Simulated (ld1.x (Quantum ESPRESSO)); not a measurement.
# Ce: generating and testing an ultrasoft potential, part 2 of 2

Task: generate the file, and judge it by its errors in other configurations, its logarithmic derivatives, its ghosts and its cutoff.

ld1.x (Quantum ESPRESSO) 7.5; LDA (PW92), scalar-relativistic. Earlier steps stand in the parts before.

## (3) Configuration tests

Input file Ce.test.in:

```
 &input
   title='Ce', zed=58., rel=1, dft='PW', iswitch=2,
   config='[Xe] 4f1 5d1 6s2 6p0'
 /
 &test
   file_pseudo='Ce.UPF', nconf=10,
   configts(1)='4d10 4f1 5s2 5p6 5d1 6s2 6p0',
   configts(2)='4d10 4f1 5s2 5p6 5d1 6s1 6p0',
   configts(3)='4d10 4f1 5s2 5p6 5d1 6s0 6p0',
   configts(4)='4d10 4f1 5s2 5p6 5d0 6s0 6p0',
   configts(5)='4d10 4f1 5s2 5p6 5d1 6s1.5 6p0',
   configts(6)='4d10 4f1 5s1 5p6 5d1 6s2 6p0',
   configts(7)='4d10 4f1 5s2 5p6 5d1.5 6s1.5 6p0',
   configts(8)='4d10 4f1 5s2 5p6 5d0 6s2 6p1',
   configts(9)='4d10 4f1 5s2 5p6 5d1 6s2 6p0', lsdts(9)=1,
   configts(10)='4d10 4f1 5s2 5p6 5d1 6s1 6p0', lsdts(10)=1
 /
```

The run is started by

```bash
$ ld1.x < Ce.test.in > Ce.test.out
```

Ce.test.out, the pseudopotential blocks:

```text
     ---------------------- Testing the pseudopotential ----------------------

     Ce
     scalar relativistic calculation

     atomic number is 58.00   valence charge is 22.00
     dft =PW   lsd =0 sic =0 latt =0  beta=0.20 tr2=1.0E-14
     mesh =1255 r(mesh) = 100.94310 xmin = -7.00 dx = 0.01250

     n l     nl             e AE (Ry)        e PS (Ry)    De AE-PS (Ry)
     3 2     4D   1(10.00)       -8.11704       -8.11715        0.00010
     4 3     4F   1( 1.00)       -0.41259       -0.41255       -0.00003
     1 0     5S   1( 2.00)       -2.99354       -2.99349       -0.00006
     2 1     5P   1( 6.00)       -1.71272       -1.71267       -0.00005
     4 2     5D   1( 1.00)       -0.23372       -0.23365       -0.00007
     2 0     6S   1( 2.00)       -0.28525       -0.28524       -0.00001
     3 1     6P   1( 0.00)       -0.10359       -0.10359       -0.00001

     eps = 4.3E-15  iter =  8

     Etot =  -17707.772626 Ry,   -8853.886313 Ha, -240926.520240 eV
     Etotps =  -467.745781 Ry,    -233.872890 Ha,   -6364.005554 eV

     Ekin =     147.883936 Ry,      73.941968 Ha,    2012.063454 eV
     Encl =   -1056.906730 Ry,    -528.453365 Ha,  -14379.948628 eV
     Ehrt =     382.064796 Ry,     191.032398 Ha,    5198.256372 eV
     Ecxc =     -40.843078 Ry,     -20.421539 Ha,    -555.698386 eV
     Epseu=     100.055295 Ry,      50.027647 Ha,    1361.321633 eV

     ---------------------- End of pseudopotential test ----------------------

     ---------------------- Testing the pseudopotential ----------------------

     Ce
     scalar relativistic calculation

     atomic number is 58.00   valence charge is 22.00
     dft =PW   lsd =0 sic =0 latt =0  beta=0.20 tr2=1.0E-14
     mesh =1255 r(mesh) = 100.94310 xmin = -7.00 dx = 0.01250

     n l     nl             e AE (Ry)        e PS (Ry)    De AE-PS (Ry)
     3 2     4D   1(10.00)       -8.55825       -8.56168        0.00343
     4 3     4F   1( 1.00)       -0.85223       -0.85275        0.00052
     1 0     5S   1( 2.00)       -3.43291       -3.43259       -0.00032
     2 1     5P   1( 6.00)       -2.15021       -2.14994       -0.00027
     4 2     5D   1( 1.00)       -0.64305       -0.64288       -0.00017
     2 0     6S   1( 1.00)       -0.64293       -0.64298        0.00005
     3 1     6P   1( 0.00)       -0.41250       -0.41240       -0.00010

     eps = 1.8E-15  iter = 12

     Etot =  -17707.312153 Ry,   -8853.656076 Ha, -240920.255185 eV
     Etotps =  -467.285208 Ry,    -233.642604 Ha,   -6357.739145 eV
     dEtot_ae =       0.460473 Ry
     dEtot_ps =       0.460573 Ry,   Delta E=      -0.000100 Ry

     Ekin =     148.127763 Ry,      74.063881 Ha,    2015.380885 eV
     Encl =   -1047.160082 Ry,    -523.580041 Ha,  -14247.338728 eV
     Ehrt =     372.640543 Ry,     186.320271 Ha,    5070.032869 eV
     Ecxc =     -40.529174 Ry,     -20.264587 Ha,    -551.427499 eV
     Epseu=      99.635742 Ry,      49.817871 Ha,    1355.613328 eV

     ---------------------- End of pseudopotential test ----------------------

     ---------------------- Testing the pseudopotential ----------------------

     Ce
     scalar relativistic calculation

     atomic number is 58.00   valence charge is 22.00
     dft =PW   lsd =0 sic =0 latt =0  beta=0.20 tr2=1.0E-14
     mesh =1255 r(mesh) = 100.94310 xmin = -7.00 dx = 0.01250

     n l     nl             e AE (Ry)        e PS (Ry)    De AE-PS (Ry)
     3 2     4D   1(10.00)       -9.07049       -9.07997        0.00949  !
     4 3     4F   1( 1.00)       -1.36116       -1.36283        0.00167
     1 0     5S   1( 2.00)       -3.94048       -3.93988       -0.00060
     2 1     5P   1( 6.00)       -2.65323       -2.65274       -0.00049
     4 2     5D   1( 1.00)       -1.10449       -1.10421       -0.00028
     2 0     6S   1( 0.00)       -1.02336       -1.02373        0.00037
     3 1     6P   1( 0.00)       -0.74094       -0.74064       -0.00030

     eps = 2.1E-15  iter = 13

     Etot =  -17706.478597 Ry,   -8853.239299 Ha, -240908.914082 eV
     Etotps =  -466.451353 Ry,    -233.225677 Ha,   -6346.393971 eV
     dEtot_ae =       1.294029 Ry
     dEtot_ps =       1.294427 Ry,   Delta E=      -0.000399 Ry

     Ekin =     148.200009 Ry,      74.100004 Ha,    2016.363842 eV
     Encl =   -1035.795462 Ry,    -517.897731 Ha,  -14092.715198 eV
     Ehrt =     362.161937 Ry,     181.080968 Ha,    4927.464171 eV
     Ecxc =     -40.191715 Ry,     -20.095858 Ha,    -546.836141 eV
     Epseu=      99.173878 Ry,      49.586939 Ha,    1349.329355 eV

     ---------------------- End of pseudopotential test ----------------------

     ---------------------- Testing the pseudopotential ----------------------

     Ce
     scalar relativistic calculation

     atomic number is 58.00   valence charge is 22.00
     dft =PW   lsd =0 sic =0 latt =0  beta=0.20 tr2=1.0E-14
     mesh =1255 r(mesh) = 100.94310 xmin = -7.00 dx = 0.01250

     n l     nl             e AE (Ry)        e PS (Ry)    De AE-PS (Ry)
     3 2     4D   1(10.00)       -9.85287       -9.84433       -0.00854  !
     4 3     4F   1( 1.00)       -2.13040       -2.12683       -0.00357
     1 0     5S   1( 2.00)       -4.69707       -4.69596       -0.00111
     2 1     5P   1( 6.00)       -3.38805       -3.38732       -0.00072
     4 2     5D   1( 0.00)       -1.74938       -1.74823       -0.00116
     2 0     6S   1( 0.00)       -1.52054       -1.52055        0.00001
     3 1     6P   1( 0.00)       -1.17304       -1.17235       -0.00069

     eps = 6.4E-15  iter = 14

     Etot =  -17705.057563 Ry,   -8852.528782 Ha, -240889.579930 eV
     Etotps =  -465.030875 Ry,    -232.515438 Ha,   -6327.067383 eV
     dEtot_ae =       2.715063 Ry
     dEtot_ps =       2.714906 Ry,   Delta E=       0.000157 Ry

     Ekin =     141.901015 Ry,      70.950508 Ha,    1930.661670 eV
     Encl =   -1018.609955 Ry,    -509.304978 Ha,  -13858.894464 eV
     Ehrt =     347.358009 Ry,     173.679005 Ha,    4726.046475 eV
     Ecxc =     -39.660271 Ry,     -19.830136 Ha,    -539.605483 eV
     Epseu=     103.980327 Ry,      51.990163 Ha,    1414.724419 eV

     ---------------------- End of pseudopotential test ----------------------

     ---------------------- Testing the pseudopotential ----------------------

     Ce
     scalar relativistic calculation

     atomic number is 58.00   valence charge is 22.00
     dft =PW   lsd =0 sic =0 latt =0  beta=0.20 tr2=1.0E-14
     mesh =1255 r(mesh) = 100.94310 xmin = -7.00 dx = 0.01250

     n l     nl             e AE (Ry)        e PS (Ry)    De AE-PS (Ry)
     3 2     4D   1(10.00)       -8.32748       -8.32902        0.00154
     4 3     4F   1( 1.00)       -0.62245       -0.62266        0.00020
     1 0     5S   1( 2.00)       -3.20340       -3.20322       -0.00018
     2 1     5P   1( 6.00)       -1.92194       -1.92179       -0.00015
     4 2     5D   1( 1.00)       -0.43037       -0.43025       -0.00011
     2 0     6S   1( 1.50)       -0.45881       -0.45881        0.00001
     3 1     6P   1( 0.00)       -0.25229       -0.25225       -0.00004

     eps = 9.6E-15  iter = 10

     Etot =  -17707.587159 Ry,   -8853.793579 Ha, -240923.996833 eV
     Etotps =  -467.560281 Ry,    -233.780141 Ha,   -6361.481706 eV
     dEtot_ae =       0.185467 Ry
     dEtot_ps =       0.185499 Ry,   Delta E=      -0.000032 Ry

     Ekin =     148.029697 Ry,      74.014848 Ha,    2014.046625 eV
     Encl =   -1052.261991 Ry,    -526.130995 Ha,  -14316.753730 eV
     Ehrt =     377.516460 Ry,     188.758230 Ha,    5136.373098 eV
     Ecxc =     -40.691744 Ry,     -20.345872 Ha,    -553.639379 eV
     Epseu=      99.847297 Ry,      49.923648 Ha,    1358.491681 eV

     ---------------------- End of pseudopotential test ----------------------

     ---------------------- Testing the pseudopotential ----------------------

     Ce
     scalar relativistic calculation

     atomic number is 58.00   valence charge is 22.00
     dft =PW   lsd =0 sic =0 latt =0  beta=0.20 tr2=1.0E-14
     mesh =1255 r(mesh) = 100.94310 xmin = -7.00 dx = 0.01250

     n l     nl             e AE (Ry)        e PS (Ry)    De AE-PS (Ry)
     3 2     4D   1(10.00)       -9.00701       -8.92328       -0.08373  !
     4 3     4F   1( 1.00)       -1.25991       -1.22222       -0.03770  !
     1 0     5S   1( 1.00)       -3.77961       -3.76976       -0.00985  !
     2 1     5P   1( 6.00)       -2.45622       -2.45196       -0.00426
     4 2     5D   1( 1.00)       -0.83592       -0.83588       -0.00004
     2 0     6S   1( 2.00)       -0.73806       -0.73729       -0.00077
     3 1     6P   1( 0.00)       -0.47544       -0.47522       -0.00022

     eps = 6.5E-15  iter = 17

     Etot =  -17704.397586 Ry,   -8852.198793 Ha, -240880.600478 eV
     Etotps =  -464.373885 Ry,    -232.186943 Ha,   -6318.128578 eV
     dEtot_ae =       3.375040 Ry
     dEtot_ps =       3.371896 Ry,   Delta E=       0.003145 Ry

     Ekin =     151.916752 Ry,      75.958376 Ha,    2066.932709 eV
     Encl =   -1039.375930 Ry,    -519.687965 Ha,  -14141.429944 eV
     Ehrt =     365.829341 Ry,     182.914671 Ha,    4977.361749 eV
     Ecxc =     -39.982533 Ry,     -19.991266 Ha,    -543.990072 eV
     Epseu=      97.238485 Ry,      48.619242 Ha,    1322.996980 eV

     ---------------------- End of pseudopotential test ----------------------

     ---------------------- Testing the pseudopotential ----------------------

     Ce
     scalar relativistic calculation

     atomic number is 58.00   valence charge is 22.00
     dft =PW   lsd =0 sic =0 latt =0  beta=0.20 tr2=1.0E-14
     mesh =1255 r(mesh) = 100.94310 xmin = -7.00 dx = 0.01250

     n l     nl             e AE (Ry)        e PS (Ry)    De AE-PS (Ry)
     3 2     4D   1(10.00)       -8.05453       -8.05975        0.00522  !
     4 3     4F   1( 1.00)       -0.35174       -0.35243        0.00069
     1 0     5S   1( 2.00)       -2.93313       -2.93278       -0.00035
     2 1     5P   1( 6.00)       -1.65636       -1.65608       -0.00028
     4 2     5D   1( 1.50)       -0.19727       -0.19720       -0.00007
     2 0     6S   1( 1.50)       -0.26563       -0.26566        0.00004
     3 1     6P   1( 0.00)       -0.09305       -0.09297       -0.00008

     eps = 3.4E-15  iter = 14

     Etot =  -17707.742615 Ry,   -8853.871307 Ha, -240926.111917 eV
     Etotps =  -467.715667 Ry,    -233.857834 Ha,   -6363.595841 eV
     dEtot_ae =       0.030011 Ry
     dEtot_ps =       0.030113 Ry,   Delta E=      -0.000102 Ry

     Ekin =     149.495976 Ry,      74.747988 Ha,    2033.996367 eV
     Encl =   -1058.267420 Ry,    -529.133710 Ha,  -14398.461764 eV
     Ehrt =     383.252812 Ry,     191.626406 Ha,    5214.420144 eV
     Ecxc =     -40.886889 Ry,     -20.443445 Ha,    -556.294471 eV
     Epseu=      98.689855 Ry,      49.344928 Ha,    1342.743883 eV

     ---------------------- End of pseudopotential test ----------------------

     ---------------------- Testing the pseudopotential ----------------------

     Ce
     scalar relativistic calculation

     atomic number is 58.00   valence charge is 22.00
     dft =PW   lsd =0 sic =0 latt =0  beta=0.20 tr2=1.0E-14
     mesh =1255 r(mesh) = 100.94310 xmin = -7.00 dx = 0.01250

     n l     nl             e AE (Ry)        e PS (Ry)    De AE-PS (Ry)
     3 2     4D   1(10.00)       -8.34751       -8.34151       -0.00600  !
     4 3     4F   1( 1.00)       -0.63713       -0.63646       -0.00067
     1 0     5S   1( 2.00)       -3.21467       -3.21527        0.00060
     2 1     5P   1( 6.00)       -1.92189       -1.92234        0.00045
     4 2     5D   1( 0.00)       -0.38472       -0.38429       -0.00043
     2 0     6S   1( 2.00)       -0.37467       -0.37453       -0.00013
     3 1     6P   1( 1.00)       -0.16342       -0.16354        0.00012

     eps = 7.7E-15  iter = 15

     Etot =  -17707.598179 Ry,   -8853.799089 Ha, -240924.146766 eV
     Etotps =  -467.571724 Ry,    -233.785862 Ha,   -6361.637393 eV
     dEtot_ae =       0.174447 Ry
     dEtot_ps =       0.174057 Ry,   Delta E=       0.000390 Ry

     Ekin =     143.707359 Ry,      71.853680 Ha,    1955.238231 eV
     Encl =   -1051.694672 Ry,    -525.847336 Ha,  -14309.034972 eV
     Ehrt =     377.560603 Ry,     188.780302 Ha,    5136.973705 eV
     Ecxc =     -40.668929 Ry,     -20.334464 Ha,    -553.328967 eV
     Epseu=     103.523914 Ry,      51.761957 Ha,    1408.514610 eV

     ---------------------- End of pseudopotential test ----------------------
```

2 tests gave no usable energy difference; the test run stopped with "negative rho".

Excitation and ionisation energies from 4d10 4f1 5s2 5p6 5d1 6s2 6p0, with the error of the potential.

| valence configuration | charge | ΔE all-electron (eV) | error AE − PS (meV) |
| --- | --- | --- | --- |
| 4d10 4f1 5s2 5p6 5d1 6s1 6p0 | +1 | 6.265 | -1.4 |
| 4d10 4f1 5s2 5p6 5d1 6s0 6p0 | +2 | 17.606 | -5.4 |
| 4d10 4f1 5s2 5p6 5d0 6s0 6p0 | +3 | 36.940 | +2.1 |
| 4d10 4f1 5s2 5p6 5d1 6s1.5 6p0 | +0.5 | 2.523 | -0.4 |
| 4d10 4f1 5s1 5p6 5d1 6s2 6p0 | +1 | 45.920 | +43 |
| 4d10 4f1 5s2 5p6 5d1.5 6s1.5 6p0 | 0 | 0.408 | -1.4 |
| 4d10 4f1 5s2 5p6 5d0 6s2 6p1 | 0 | 2.373 | +5.3 |

## (4) Does it scatter like the atom?

Taken from the files of the generation run. The phase is arctan(r·u′/u) with u = r·R, unwrapped, with energies in Ry. A pole is an energy at which the radial function vanishes at the test radius. The pseudo phase is shifted by a multiple of π to meet the all-electron one at the reference energy. Levels narrower than the energy grid can be missing from the poles. Left out: s, where the overlap operator is not positive , so their phases aren't trusted. The last column is the largest difference on the grid between −1 and +1 Ry.

| channel | radius (bohr) | reference (Ry) | poles AE | poles PS | window around the reference with phases within 0.05 rad (Ry) | largest difference near zero (rad) |
| --- | --- | --- | --- | --- | --- | --- |
| p | 2.54 | -0.10 | -1.06 | -1.10, -1.01 | -1.0 to 2.0 | 0.002 |
| d | 2.54 | -0.23 | -8.10, 1.46 | -8.10, 1.45 | below 4.8 | 0.000 |
| f | 2.54 | -0.41 | -0.29, 4.72 | -0.29, 4.70 | the whole range | 0.000 |

Phases (rad) along the scan:

| E (Ry) | p AE | p PS | d AE | d PS |
| --- | --- | --- | --- | --- |
| -10.00 | 1.437 | 4.579 | 1.442 | 1.442 |
| -9.52 | 1.433 | 4.575 | 1.439 | 1.439 |
| -9.04 | 1.429 | 4.570 | 1.435 | 1.435 |
| -8.56 | 1.424 | 4.565 | 1.430 | 1.430 |
| -8.08 | 1.419 | 4.560 | -1.701 | -1.701 |
| -7.60 | 1.413 | 4.554 | -1.718 | -1.718 |
| -7.12 | 1.406 | 4.547 | -1.724 | -1.724 |
| -6.64 | 1.398 | 4.539 | -1.731 | -1.731 |
| -6.16 | 1.389 | 4.530 | -1.738 | -1.738 |
| -5.68 | 1.377 | 4.519 | -1.746 | -1.746 |
| -5.20 | 1.364 | 4.505 | -1.755 | -1.755 |
| -4.72 | 1.347 | 4.487 | -1.766 | -1.766 |
| -4.24 | 1.323 | 4.464 | -1.779 | -1.779 |
| -3.76 | 1.290 | 4.430 | -1.795 | -1.795 |
| -3.28 | 1.235 | 4.375 | -1.815 | -1.815 |
| -2.80 | 1.123 | 4.262 | -1.842 | -1.842 |
| -2.32 | 0.738 | 3.875 | -1.881 | -1.881 |
| -1.84 | -0.926 | 2.215 | -1.940 | -1.940 |
| -1.36 | -1.468 | 1.673 | -2.047 | -2.047 |
| -0.88 | -1.611 | -1.609 | -2.291 | -2.291 |
| -0.40 | -1.688 | -1.687 | -3.077 | -3.077 |
| 0.08 | -1.748 | -1.748 | -4.143 | -4.142 |
| 0.56 | -1.810 | -1.809 | -4.498 | -4.498 |
| 1.04 | -1.889 | -1.885 | -4.641 | -4.641 |
| 1.52 | -2.011 | -1.997 | -4.722 | -4.722 |
| 2.00 | -2.243 | -2.195 | -4.781 | -4.781 |
| 2.48 | -2.790 | -2.618 | -4.833 | -4.834 |
| 2.96 | -3.678 | -3.402 | -4.888 | -4.889 |
| 3.44 | -4.177 | -4.008 | -4.957 | -4.960 |
| 3.92 | -4.388 | -4.283 | -5.061 | -5.066 |
| 4.40 | -4.497 | -4.421 | -5.257 | -5.271 |
| 4.88 | -4.564 | -4.502 | -5.745 | -5.795 |

## (5) Plane-wave convergence, by spherical Bessel functions

A separate test, outside the generator: the pseudo-atom's Hamiltonian at the reference potential is diagonalised in spherical Bessel functions j_l(qr) that vanish at 20 bohr, with q² up to the cutoff.

No cutoffs are read. The overlap operator is not positive in s (lowest eigenvalue -0.280), so the test is not defined there. Ghost test: ghost state, bound below the all-electron valence or empty levels of the same l: p at -14.4 eV (s not tested).

## (6) Outcome

This closing draws on all 2 parts.

```
                                                quantity                                                         value
                                                 cutoffs                                                not determined
                                            bound ghosts                                                p at -14.36 eV
                            largest test error (AE − PS)  +43 meV, for 4d10 4f1 5s1 5p6 5d1 6s2 6p0 (2 tests unsolved)
largest phase difference near zero energy, channels read                                                     0.002 rad
         lowest eigenvalue of the overlap (Bessel basis)                                                    -0.280 (s)
               density cutoff estimated by the generator                                                        619 Ry
```

What this shows: It has a bound ghost (p), a state that the atom doesn't have, and that rules the file out. The overlap operator is not positive definite in s, so a plane-wave run would break down once the basis is large enough. The worst unpolarised test, 4d10 4f1 5s1 5p6 5d1 6s2 6p0, is off by 43 meV on 45.9 eV; by total energies transferability rates as fair where solved. That test lies far up in energy; among those under 40 eV, nearer to bonding, the largest error is 5.4 meV. The test run broke off, so later configurations gave nothing; the verdict rests on few tests. No cutoffs are read. Near zero energy the phases of the channels with partial waves that could be evaluated agree within 0.002 rad. All of this concerns the isolated atom, not yet a solid.

Time and hardware: the run behind this took 2.9 s on one thread of Arm Neoverse V2. The machine was shared, so the time is rough.
